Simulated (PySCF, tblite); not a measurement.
**ClH9SeSi4: geometry, infrared bands and NMR shifts**

What infrared bands and NMR shifts should ClH9SeSi4 (`[SiH3][SiH]([SiH3])[Se][SiH2]Cl`) show?

The runs use tblite 0.8.0 and PySCF 2.14.0, with density-fitted response routines of our own; the level of theory stands in each step. All values are computed, except where a source is named. Atoms count from 0, in the outputs and in this text.

### Step 1. The molecule as given

15 atoms, charge 0, multiplicity 1; geometry from: force field or distance geometry start.

Bonds of the start (Å): Si0–Si1 2.24, Si1–Si2 2.23, Si1–Se3 2.25, Se3–Si4 2.28, Si4–Cl5 2.09, Si0–H6 1.47, Si0–H7 1.47, Si0–H8 1.46, Si1–H9 1.47, Si2–H10 1.46, Si2–H11 1.47, Si2–H12 1.48, Si4–H13 1.48, Si4–H14 1.46.

### Step 2. Relaxing the molecule with GFN2-xTB

Job settings and geometry (Å):

```
{"job": {"kind": "relax", "xc": "GFN2-xTB", "basis": "xTB"}, "charge": 0, "multiplicity": 1}
Si     1.560500     1.550500     0.039000
Si     0.699100    -0.045800    -1.267700
Si     1.144100    -1.986200    -0.253700
Se    -1.465100     0.266200    -1.796100
Si    -2.854800     0.326000     0.011400
Cl    -3.678800     2.217300     0.319500
H      3.015900     1.338700     0.035600
H      1.265300     2.881000    -0.511000
H      1.111000     1.403400     1.423700
H      1.471800    -0.010700    -2.517500
H      0.686600    -3.154600    -1.001800
H      2.603600    -2.040700    -0.095900
H      0.568000    -2.071000     1.108400
H     -3.984200    -0.589500    -0.247600
H     -2.147600    -0.076600     1.226100
```

Command:

```console
$ OMP_NUM_THREADS=1 python probes_run.py task.json out
```

One launch serves the whole session: the jobs run in the order shown.

The program printed:

```text
step      E/eV     max force
  0    -525.06479    1.539
  1    -525.16574    0.947
  2    -525.26712    0.519
  3    -525.29045    0.475
  4    -525.32714    0.400
  5    -525.34933    0.374
  6    -525.37289    0.489
  7    -525.39830    0.501
  8    -525.42770    0.383
  9    -525.45071    0.361
 10    -525.46401    0.317
 11    -525.47058    0.227
 12    -525.47371    0.126
 13    -525.47588    0.107
 14    -525.47738    0.091
 15    -525.47879    0.111
 16    -525.48033    0.122
 17    -525.48206    0.140
 18    -525.48367    0.109
 19    -525.48472    0.067
 20    -525.48535    0.062
 21    -525.48599    0.078
 22    -525.48707    0.122
 23    -525.48925    0.188
 24    -525.49339    0.260
 25    -525.49973    0.279
 26    -525.50638    0.199
 27    -525.51055    0.144
 28    -525.51259    0.150
 29    -525.51461    0.145
 30    -525.51765    0.199
 31    -525.52117    0.197
 32    -525.52413    0.201
 33    -525.52589    0.135
 34    -525.52680    0.076
 35    -525.52738    0.075
 36    -525.52793    0.067
 37    -525.52849    0.070
 38    -525.52915    0.064
 39    -525.52993    0.062
 40    -525.53074    0.066
 41    -525.53136    0.062
 42    -525.53177    0.038
 43    -525.53202    0.041
 44    -525.53230    0.046
 45    -525.53280    0.079
 46    -525.53352    0.092
 47    -525.53420    0.066
 48    -525.53457    0.035
 49    -525.53472    0.032
 50    -525.53485    0.047
 51    -525.53514    0.066
 52    -525.53563    0.078
 53    -525.53627    0.071
 54    -525.53672    0.042
 55    -525.53689    0.028
 56    -525.53697    0.027
 57    -525.53707    0.032
 58    -525.53724    0.043
 59    -525.53748    0.051
 60    -525.53777    0.064
 61    -525.53803    0.057
 62    -525.53824    0.033
 63    -525.53840    0.034
 64    -525.53853    0.032
 65    -525.53867    0.040
 66    -525.53891    0.049
 67    -525.53934    0.067
 68    -525.54001    0.083
 69    -525.54070    0.062
 70    -525.54113    0.045
 71    -525.54134    0.033
 72    -525.54154    0.045
 73    -525.54199    0.074
 74    -525.54278    0.094
 75    -525.54373    0.084
 76    -525.54427    0.057
 77    -525.54452    0.036
 78    -525.54471    0.032
 79    -525.54495    0.037
 80    -525.54554    0.051
 81    -525.54636    0.058
 82    -525.54721    0.045
 83    -525.54764    0.046
 84    -525.54789    0.041
 85    -525.54811    0.039
 86    -525.54845    0.036
 87    -525.54887    0.036
 88    -525.54932    0.070
 89    -525.54966    0.044
 90    -525.55004    0.053
 91    -525.55043    0.040
 92    -525.55060    0.033
 93    -525.55078    0.038
 94    -525.55105    0.044
 95    -525.55151    0.065
 96    -525.55219    0.085
 97    -525.55291    0.073
 98    -525.55335    0.044
 99    -525.55353    0.046
100    -525.55373    0.046
101    -525.55416    0.074
102    -525.55500    0.119
103    -525.55611    0.144
104    -525.55705    0.107
105    -525.55769    0.050
106    -525.55784    0.017
107    -525.55788    0.018
108    -525.55799    0.023
109    -525.55816    0.019
110    -525.55833    0.023
111    -525.55847    0.026
112    -525.55858    0.029
113    -525.55872    0.035
114    -525.55889    0.033
115    -525.55905    0.028
116    -525.55920    0.030
117    -525.55935    0.037
118    -525.55950    0.034
119    -525.55966    0.028
120    -525.55980    0.023
121    -525.55990    0.027
122    -525.55997    0.031
123    -525.56004    0.026
124    -525.56012    0.023
125    -525.56020    0.029
126    -525.56028    0.032
127    -525.56037    0.037
128    -525.56046    0.027
129    -525.56055    0.022
130    -525.56059    0.018
131    -525.56064    0.016
132    -525.56067    0.020
133    -525.56071    0.021
134    -525.56075    0.020
135    -525.56081    0.020
136    -525.56087    0.018
137    -525.56093    0.018
138    -525.56098    0.023
139    -525.56104    0.027
140    -525.56113    0.037
141    -525.56134    0.055
142    -525.56177    0.077
143    -525.56253    0.100
144    -525.56354    0.101
145    -525.56522    0.087
146    -525.55929    0.286
147    -525.56672    0.062
148    -525.56714    0.083
149    -525.56824    0.073
150    -525.56934    0.090
151    -525.57008    0.066
152    -525.57071    0.065
153    -525.57132    0.080
154    -525.57044    0.179
155    -525.57246    0.061
156    -525.57294    0.066
157    -525.57079    0.201
158    -525.57450    0.063
159    -525.57520    0.065
160    -525.57119    0.241
161    -525.57630    0.043
162    -525.57689    0.046
163    -525.57370    0.219
164    -525.57787    0.041
165    -525.57835    0.042
166    -525.57823    0.128
167    -525.57933    0.037
168    -525.57968    0.039
169    -525.58028    0.108
170    -525.58095    0.043
171    -525.58141    0.032
172    -525.58240    0.055
173    -525.58283    0.098
174    -525.58374    0.070
175    -525.58459    0.084
176    -525.58580    0.076
177    -525.58557    0.148
178    -525.58733    0.101
179    -525.58843    0.075
180    -525.58938    0.069
181    -525.59082    0.161
182    -525.59252    0.086
183    -525.59420    0.062
184    -525.59599    0.054
185    -525.59714    0.108
186    -525.59795    0.062
187    -525.59842    0.078
188    -525.59904    0.070
189    -525.59984    0.051
190    -525.60021    0.060
191    -525.60068    0.047
192    -525.60106    0.097
193    -525.60172    0.051
194    -525.60217    0.038
195    -525.60249    0.028
196    -525.60261    0.034
197    -525.60280    0.035
198    -525.60304    0.033
199    -525.60319    0.029
200    -525.60332    0.024
201    -525.60342    0.020
202    -525.60351    0.024
203    -525.60360    0.026
204    -525.60372    0.020
205    -525.60381    0.028
206    -525.60388    0.023
207    -525.60393    0.019
208    -525.60398    0.016
209    -525.60404    0.022
210    -525.60412    0.030
211    -525.60421    0.029
212    -525.60433    0.031
213    -525.60445    0.030
214    -525.60454    0.020
215    -525.60458    0.015
216    -525.60462    0.014
217    -525.60465    0.016
218    -525.60469    0.018
219    -525.60474    0.022
220    -525.60480    0.020
221    -525.60487    0.018
222    -525.60493    0.016
223    -525.60498    0.015
224    -525.60502    0.015
225    -525.60506    0.011
226    -525.60509    0.012
227    -525.60512    0.012
228    -525.60516    0.017
229    -525.60519    0.018
230    -525.60523    0.012
231    -525.60525    0.013
232    -525.60527    0.013
233    -525.60528    0.009
```

Step by step: (not every step is listed)

```
step  energy from step 0 (eV)  largest force (eV/Å)
   0                   0.0000                1.5385
   1                  -0.1010                0.9474
   2                  -0.2023                0.5188
   3                  -0.2257                0.4749
   4                  -0.2623                0.3997
   5                  -0.2845                0.3744
   6                  -0.3081                0.4891
   7                  -0.3335                0.5013
   8                  -0.3629                0.3825
  30                  -0.4529                0.1994
  52                  -0.4708                0.0779
  74                  -0.4780                0.0938
  96                  -0.4874                0.0854
 118                  -0.4947                0.0341
 140                  -0.4963                0.0369
 162                  -0.5121                0.0464
 184                  -0.5312                0.0538
 206                  -0.5391                0.0234
 228                  -0.5404                0.0173
 229                  -0.5404                0.0185
 230                  -0.5404                0.0124
 231                  -0.5405                0.0131
 232                  -0.5405                0.0134
 233                  -0.5405                0.0092
```

Distances of close pairs at the start and the end, largest changes first:

```
   bond  before (Å)  after (Å)  change (Å)
Si1–Se3       2.250      2.394      +0.145
Si0–Si1       2.236      2.344      +0.108
Si1–Si2       2.234      2.339      +0.105
Si4–Cl5       2.086      2.032      -0.053
Se3–Si4       2.281      2.244      -0.037
Si4–H13       1.477      1.453      -0.024
Si2–H12       1.481      1.465      -0.016
 Si0–H7       1.470      1.463      -0.007
```

The end geometry stands in the next job.

### Step 3. Vibrational analysis with GFN2-xTB

Job settings and geometry (Å):

```
{"job": {"kind": "ir", "xc": "GFN2-xTB", "basis": "xTB"}, "charge": 0, "multiplicity": 1}
Si     1.388152     1.969106    -0.139944
Si     0.842368    -0.076789    -1.144783
Si     1.014562    -2.115587    -0.010847
Se    -1.398269     0.072322    -1.975186
Si    -2.679397     0.141142    -0.134583
Cl    -1.568688     0.701770     1.472499
H      2.621258     2.496418    -0.730721
H      0.353995     2.995156    -0.270848
H      1.645253     1.749479     1.284846
H      1.465071    -0.181332    -2.475630
H      0.788492    -3.294288    -0.849227
H      2.370974    -2.205506     0.534268
H      0.073428    -2.200262     1.108727
H     -3.711902     1.139927    -0.349440
H     -3.209713    -1.183567     0.153302
```

The program printed:

```text
mode    cm-1     km/mol
  1      18.3      2.47
  2      32.2      0.88
  3      40.4      0.38
  4      56.4      0.81
  5      75.0      1.32
  6      85.1      0.66
  7      95.2      3.37
  8     115.1      4.57
  9     154.0      1.09
 10     249.4     59.31
 11     373.1      6.32
 12     382.8     31.94
 13     407.8      7.99
 14     414.2     12.98
 15     453.0     22.91
 16     461.5     30.60
 17     461.7     16.97
 18     477.0     59.84
 19     484.3     23.04
 20     561.8    347.85
 21     565.3     32.32
 22     626.7    124.30
 23     681.3    364.88
 24     745.3    780.62
 25     761.3    325.07
 26     776.4    160.01
 27     786.6    158.83
 28     794.0    124.09
 29     802.6    168.61
 30     811.2    193.09
 31    2149.6    157.89
 32    2235.2    145.02
 33    2239.6     49.97
 34    2244.4    363.70
 35    2248.1    241.99
 36    2252.2    289.89
 37    2262.6    267.57
 38    2298.1    206.12
 39    2331.3    168.41
```

The strongest bands and the atoms that carry them (share of the mass-weighted mode):

```
cm⁻¹  km/mol                                 atoms
 562   347.9                     H9 68 %, Si1 11 %
 681   364.9           H14 39 %, H13 35 %, H9 18 %
 745   780.6  H8 17 %, H7 17 %, H12 17 %, H11 13 %
 761   325.1                    H13 41 %, H14 39 %
2244   363.7          H11 58 %, H12 18 %, H10 12 %
2248   242.0           H8 53 %, H12 24 %, H10 13 %
2252   289.9                     H10 68 %, H8 17 %
2263   267.6                               H7 93 %
```

### Step 4. NMR shieldings: PBE0/pcSseg-1

Same as in step 3 but for these lines:

```diff
@@ -1,2 +1,2 @@
-{"job": {"kind": "ir", "xc": "GFN2-xTB", "basis": "xTB"}, "charge": 0, "multiplicity": 1}
+{"job": {"kind": "nmr", "xc": "PBE0", "basis": "pcSseg-1"}, "charge": 0, "multiplicity": 1}
 Si     1.388152     1.969106    -0.139944
```

Level: GIAO PBE0/pcSseg-1 NMR shielding, non-relativistic, gas phase.

The program printed:

```text
coarse grid: 61544 points
cycle   1  E = -4023.9407961742  dE = -9.001e-01  |g| = 6.948e-01  |ddm| = 3.687e+00
cycle   2  E = -4023.9464701874  dE = -5.674e-03  |g| = 4.061e-01  |ddm| = 7.817e-01
cycle   3  E = -4023.9717458867  dE = -2.528e-02  |g| = 1.152e-01  |ddm| = 5.439e-01
cycle   4  E = -4023.9755214974  dE = -3.776e-03  |g| = 3.364e-02  |ddm| = 1.734e-01
cycle   5  E = -4023.9756871216  dE = -1.656e-04  |g| = 4.717e-03  |ddm| = 3.708e-02
cycle   6  E = -4023.9756920815  dE = -4.960e-06  |g| = 1.312e-03  |ddm| = 9.363e-03
final grid: 120872 points
cycle   7  E = -4023.9757529141  dE =  2.624e-07  |g| = 1.799e-03  |ddm| = 5.871e-03
cycle   8  E = -4023.9757522844  dE =  6.297e-07  |g| = 2.529e-03  |ddm| = 6.632e-03
cycle   9  E = -4023.9757538291  dE = -1.545e-06  |g| = 1.455e-04  |ddm| = 3.556e-03
cycle  10  E = -4023.9757538349  dE = -5.805e-09  |g| = 2.070e-05  |ddm| = 2.327e-04
cycle  11  E = -4023.9757538351  dE = -1.482e-10  |g| = 2.407e-06  |ddm| = 3.367e-05
converged SCF energy = -4023.9757538351

GIAO shielding tensors (ppm)
atom      isotropic    diamagn.    paramagn.     s11        s22        s33       span
  0 Si     442.903     880.120    -437.217    402.032    452.414    474.264     72.233
  1 Si     402.987     880.327    -477.340    335.894    415.695    457.372    121.477
  2 Si     454.257     880.294    -426.037    425.482    458.923    478.366     52.884
  3 Se    2228.975    3004.598    -775.624   1875.866   2313.802   2497.255    621.389
  4 Si     351.188     878.816    -527.629    293.929    365.381    394.252    100.323
  5 Cl     946.791    1151.197    -204.406    887.405    927.510   1025.458    138.052
  6 H       27.812      28.977      -1.165     23.813     25.032     34.591     10.778
  7 H       27.902      29.564      -1.662     23.931     27.746     32.030      8.099
  8 H       27.811      29.750      -1.939     24.438     26.415     32.580      8.142
  9 H       26.753      29.573      -2.820     22.782     24.653     32.824     10.042
 10 H       27.936      28.992      -1.056     24.280     25.615     33.915      9.635
 11 H       28.072      29.091      -1.019     24.090     25.487     34.640     10.550
 12 H       27.842      29.903      -2.061     23.272     28.652     31.602      8.330
 13 H       25.876      27.409      -1.533     20.865     23.856     32.907     12.042
 14 H       25.703      28.110      -2.406     20.893     23.812     32.406     11.513
```

Run time: 93 s. Hardware: 1 thread of Arm Neoverse N1, shared host; peak memory 0.94 GiB.

The references, computed at this level on geometries of the same kind, shield at (ppm): 1H TMS 31.72, 29Si TMS 349.2, 77Se Me2Se 1758, 35Cl HCl 950. Their shielding less the atom's gives the shift. The references are single molecules in the gas phase. Atoms listed in one row are averaged.

```
                    atoms                               environment  σ (ppm)  δ (ppm)
                 H13, H14    hydrogen on a silicon bonded to Cl, Se    25.79     5.93
                       H9  hydrogen on a silicon bonded to Se, 2 Si    26.75     4.96
H6, H7, H8, H10, H11, H12        hydrogen on a silicon bonded to Si    27.90     3.82
                      Si4             silicon bonded to Cl, Se, 2 H    351.2     -2.0
                      Si1             silicon bonded to Se, 2 Si, H    403.0    -53.8
                 Si0, Si2                 silicon bonded to Si, 3 H    448.6    -99.4
                      Se3                   selenium bonded to 2 Si     2229     -471
                      Cl5                     chlorine bonded to Si      947        3
```

Charges from the same density, by scheme (e):

```
   atoms  Mulliken    IAO  Hirshfeld  ESP fit
Si0, Si2      0.26   0.32       0.21     0.22
     Si1      0.05   0.19       0.15     0.05
     Se3     -0.59  -0.34      -0.15    -0.28
     Si4      0.69   0.67       0.30     0.35
     Cl5     -0.32  -0.31      -0.08    -0.18
```

Mayer bond orders: Si0–Si1 0.84, Si1–Si2 0.86, Si1–Se3 0.84, Se3–Si4 0.99, Si4–Cl5 0.93.

The fields below are evaluated on a grid from the run's orbitals.

Frontier orbitals at PBE0/pcSseg-1, with the share of their density that lies nearest to each atom:

```
orbital  energy (eV)                     lies on
   HOMO        -6.89                    Se3 73 %
   LUMO        -1.46  Si1 32 %; Se3 19 %; H9 9 %
```

ELF in a plane through or near 6 of the atoms.

Ten even steps from ' ' (0.00) to '@' (1.00):
```
                                                        
                                                        
                                                        
                    ..%%@@@@++                          
          ::++++::..==@@@@@@@@==                        
        ==@@@@@@@@**++@@@@@@@@..        --%%%%++        
        **@@@@@@@@::--::%%%%::        ::@@@@@@@@++      
        --@@@@@@%%..**  ==::      ....++@@@@@@@@##      
            ..::--++%%@@@@==    ..--..==::##@@%%..      
                ..++%%##++==::  ..==..##**..--..        
                ..--++----==--....--::::++@@@@**        
                  ::##@@@@%%--    ..--%%@@@@@@@@::      
                ..--++--::==--..      ++@@@@@@@@..      
            ..==####==++##  ::::        ==##++..        
            ..++####++....==++::                        
              ..::..::%%@@@@%%--                        
                      ##@@@@##::                        
                      ..====::                          
                                                        
                                                        
```
The map spans 12.3 Å across and 11.9 Å up, centred on the molecule. Atoms in the plane (x, y in Å): Si0 (-1.6, 1.8), Si4 (2.7, 0.4), H6 (-2.9, 2.2), H7 (-0.7, 2.9), H13 (3.6, 1.5), H14 (3.3, -0.8).

On the surface of density 0.002 e/bohr³ the electrostatic potential runs from -0.68 V near Se3 to 1.45 V near Si1.

### Step 5. Outcome

| quantity | value |
| --- | --- |
| strongest single infrared mode (GFN2-xTB) | 745 cm⁻¹, 781 km/mol |
| zero-point energy (GFN2-xTB) | 47.2 kcal/mol |
| 1H shifts against TMS (PBE0/pcSseg-1, means over atoms taken as alike) | 5.93, 4.96, 3.82 ppm |
| 29Si shifts against TMS (PBE0/pcSseg-1, means over atoms taken as alike) | -2.0, -53.8, -99.4 ppm |
| 77Se shifts against Me2Se (PBE0/pcSseg-1) | -471 ppm |
| 35Cl shifts against HCl (PBE0/pcSseg-1) | 3 ppm |
| surface potential, least and greatest | -0.68 V and 1.45 V |

Over 233 steps the energy fell by 0.540 eV; of the close pairs, Si1–Se3 changed most, 2.250 to 2.394 Å. No mode is imaginary among the 39: a minimum at this level. The strongest single mode, at 745 cm⁻¹, is spread over several atoms, H8, H7, H12, H11 among them. GFN2-xTB is a fitted tight-binding method: band positions and strengths are rough. Its intensities can rank the bands wrongly. At PBE0/pcSseg-1: The largest span, 621 ppm, is at Se3, where the paramagnetic term is -776 ppm. At PBE0/pcSseg-1, counted by nearest atom on the grid, the HOMO lies on Se3 73 %, the LUMO on Si1 32 %; Se3 19 %. Spin-orbit coupling is left out, which matters for shieldings and couplings at and beside the heavy atoms.
